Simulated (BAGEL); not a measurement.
**HF/3-21G (density fitting with qzvpp-jkfit) run of CH3GaOS (SMILES O=[C](S)[GaH2])**

Aim: the vertical singlet–triplet gap of CH3GaOS at HF/3-21G (density fitting with qzvpp-jkfit), from 2 runs. 

Program for the calculation: BAGEL 1.2.2.

4 further runs of the same task are left out: 4 that didn't finish.

### Step 1. The system as given

CH3GaOS: 7 atoms, total charge 0, spin state singlet. SMILES: `O=[C](S)[GaH2]`. Geometry: relaxed at PBE0-D4/def2-TZVP. This is one conformer, not always the lowest.

Bond lengths: O1–C2 1.199 Å, C2–S3 1.805 Å, C2–Ga4 2.036 Å, S3–H5 1.342 Å, Ga4–H6 1.561 Å, Ga4–H7 1.571 Å. Angles: O1–C2–S3 119.6°, O1–C2–Ga4 122.8°, S3–C2–Ga4 117.6°, C2–S3–H5 95.5°, C2–Ga4–H6 117.8°, C2–Ga4–H7 117.2°, H6–Ga4–H7 125.0°.

### Step 2. A single-point energy at HF/3-21G (density fitting with qzvpp-jkfit)

File hf.json:

```json
{ "bagel": [

{
  "title": "molecule",
  "basis": "3-21g",
  "df_basis": "qzvpp-jkfit",
  "angstrom": true,
  "geometry": [
    { "atom": "O", "xyz": [   -0.090300,   -1.431300,    1.551400 ] },
    { "atom": "C", "xyz": [    0.259800,   -0.684900,    0.681500 ] },
    { "atom": "S", "xyz": [    2.006300,   -0.594300,    0.234300 ] },
    { "atom": "Ga", "xyz": [   -1.037400,    0.508800,   -0.336800 ] },
    { "atom": "H", "xyz": [    1.845000,    0.330800,   -0.725100 ] },
    { "atom": "H", "xyz": [   -2.548600,    0.436200,    0.047900 ] },
    { "atom": "H", "xyz": [   -0.434800,    1.434700,   -1.453300 ] }
  ]
},
{ "title": "hf" },
{ "title": "print", "file": "orbitals.molden", "orbitals": true }

]}
```

Started as:

```bash
BAGEL_NUM_THREADS=1 BAGEL hf.json > hf.out
```

Output:

```text
* using 1 threads per process

  ===============================================================
  ===============================================================

  *** Geometry ***

  { "atom" : "O", "xyz" : [     -0.170642,     -2.704765,      2.931721 ] },
  { "atom" : "C", "xyz" : [      0.490951,     -1.294273,      1.287848 ] },
  { "atom" : "S", "xyz" : [      3.791358,     -1.123064,      0.442763 ] },
  { "atom" : "Ga", "xyz" : [     -1.960402,      0.961493,     -0.636460 ] },
  { "atom" : "H", "xyz" : [      3.486545,      0.625121,     -1.370240 ] },
  { "atom" : "H", "xyz" : [     -4.816156,      0.824299,      0.090518 ] },
  { "atom" : "H", "xyz" : [     -0.821653,      2.711190,     -2.746339 ] },

  Number of auxiliary basis functions:      600

  Since a DF basis is specified, we compute 2- and 3-index integrals:
    o Being stored without compression. Storage requirement is 0.017 GB

  Number of basis functions:       59
  Number of electrons      :       64

    * METHOD: MOLECULE                             0.29

  *** RHF ***

  === Nuclear Repulsion ===
   293.6396644572

      * DIIS with orbital gradients will be used.

  === RHF iteration (3-21g) ===
      0      -2423.02874290          0.02059844           0.07
      1      -2423.08847060          0.01911329           0.07
      2      -2423.17526671          0.00162031           0.07
      3      -2423.17840835          0.00063900           0.07
      4      -2423.17901393          0.00029827           0.07
      5      -2423.17916985          0.00009209           0.14
      6      -2423.17917692          0.00002108           0.10
      7      -2423.17917721          0.00000856           0.07
      8      -2423.17917726          0.00000376           0.07
      9      -2423.17917727          0.00000102           0.07
     10      -2423.17917727          0.00000031           0.07
     11      -2423.17917727          0.00000014           0.07
     12      -2423.17917727          0.00000006           0.07
     13      -2423.17917727          0.00000003           0.08
     14      -2423.17917727          0.00000001           0.07
    * SCF iteration converged.

    * Permanent dipole moment:
           (    0.577837,    -1.036442,     0.994483) a.u.

    * METHOD: HF                                   1.37

    * METHOD: PRINT                                0.01

  ===============================================================
```

Run time: 2 s. Hardware: 1 thread of Arm Neoverse V2, shared host; peak memory 0.11 GiB.

### Step 3. The triplet, same level

File job.json:

```json
{ "bagel" : [

{
  "title" : "molecule",
  "basis" : "3-21g",
  "df_basis" : "qzvpp-jkfit",
  "angstrom" : true,
  "geometry" : [
    { "atom" : "O", "xyz" : [   -0.090300,   -1.431300,    1.551400 ] },
    { "atom" : "C", "xyz" : [    0.259800,   -0.684900,    0.681500 ] },
    { "atom" : "S", "xyz" : [    2.006300,   -0.594300,    0.234300 ] },
    { "atom" : "Ga", "xyz" : [   -1.037400,    0.508800,   -0.336800 ] },
    { "atom" : "H", "xyz" : [    1.845000,    0.330800,   -0.725100 ] },
    { "atom" : "H", "xyz" : [   -2.548600,    0.436200,    0.047900 ] },
    { "atom" : "H", "xyz" : [   -0.434800,    1.434700,   -1.453300 ] }
  ]
},
{ "title" : "uhf", "nopen" : 2 },
{ "title" : "print", "file" : "orbitals.molden", "orbitals" : true }

]}
```

Started as:

```bash
BAGEL_NUM_THREADS=1 BAGEL job.json > job.out
```

Output:

```text
* using 1 threads per process

  ===============================================================
  ===============================================================

  *** Geometry ***

  { "atom" : "O", "xyz" : [     -0.170642,     -2.704765,      2.931721 ] },
  { "atom" : "C", "xyz" : [      0.490951,     -1.294273,      1.287848 ] },
  { "atom" : "S", "xyz" : [      3.791358,     -1.123064,      0.442763 ] },
  { "atom" : "Ga", "xyz" : [     -1.960402,      0.961493,     -0.636460 ] },
  { "atom" : "H", "xyz" : [      3.486545,      0.625121,     -1.370240 ] },
  { "atom" : "H", "xyz" : [     -4.816156,      0.824299,      0.090518 ] },
  { "atom" : "H", "xyz" : [     -0.821653,      2.711190,     -2.746339 ] },

  Number of auxiliary basis functions:      600

  Since a DF basis is specified, we compute 2- and 3-index integrals:
    o Being stored without compression. Storage requirement is 0.017 GB

  Number of basis functions:       59
  Number of electrons      :       64

    * METHOD: MOLECULE                             0.27

  *** Open-shell HF ***

  === Nuclear Repulsion ===
   293.6396644572

      * DIIS with orbital gradients will be used.

  === UHF iteration (3-21g) ===
      0      -2422.93450223          0.03685202           0.14
      1      -2422.99021079          0.03758510           0.14
      2      -2423.02406731          0.03213277           0.15
      3      -2423.09437236          0.00292338           0.15
      4      -2423.10067842          0.00240358           0.15
      5      -2423.10656964          0.00156733           0.14
      6      -2423.10883839          0.00074973           0.14
      7      -2423.10940223          0.00051305           0.14
      8      -2423.10975914          0.00035467           0.14
      9      -2423.10998354          0.00028101           0.14
     10      -2423.11010577          0.00009761           0.14
     11      -2423.11012061          0.00005657           0.14
     12      -2423.11012503          0.00003016           0.14
     13      -2423.11012632          0.00000881           0.14
     14      -2423.11012636          0.00000407           0.14
     15      -2423.11012638          0.00000163           0.14
     16      -2423.11012638          0.00000115           0.14
     17      -2423.11012638          0.00000068           0.15
     18      -2423.11012638          0.00000038           0.14
     19      -2423.11012638          0.00000016           0.14
     20      -2423.11012638          0.00000008           0.14
     21      -2423.11012638          0.00000005           0.14
     22      -2423.11012638          0.00000002           0.14
     23      -2423.11012638          0.00000001           0.14
     24      -2423.11012638          0.00000001           0.14
    * SCF iteration converged.

    * S^2 (UHF) is 2.0269

    * Permanent dipole moment:
           (    0.067356,    -0.584423,     0.612622) a.u.

    * METHOD: UHF                                  3.77

    * METHOD: PRINT                                0.01

  ===============================================================
```

Run time: 4.5 s. Hardware: 1 thread of Arm Neoverse V2, shared host; peak memory 0.11 GiB.

### Step 4. Summary of results

At HF/3-21G (density fitting with qzvpp-jkfit):

| quantity | value |
| --- | --- |
| singlet: total energy | -2423.17918 Eh |
| singlet: dipole moment | 3.94 D |
| singlet: HOMO energy | -9.70 eV |
| singlet: LUMO energy | 0.15 eV |
| singlet: HOMO–LUMO gap | 9.85 eV |
| triplet: total energy | -2423.11013 Eh |
| triplet: dipole moment | 2.16 D |
| triplet: ⟨S²⟩ | 2.027 |
| vertical energy of the triplet above the singlet | 1.879 eV |

What this shows: At this shape the triplet lies 1.88 eV (181 kJ/mol) above the singlet.
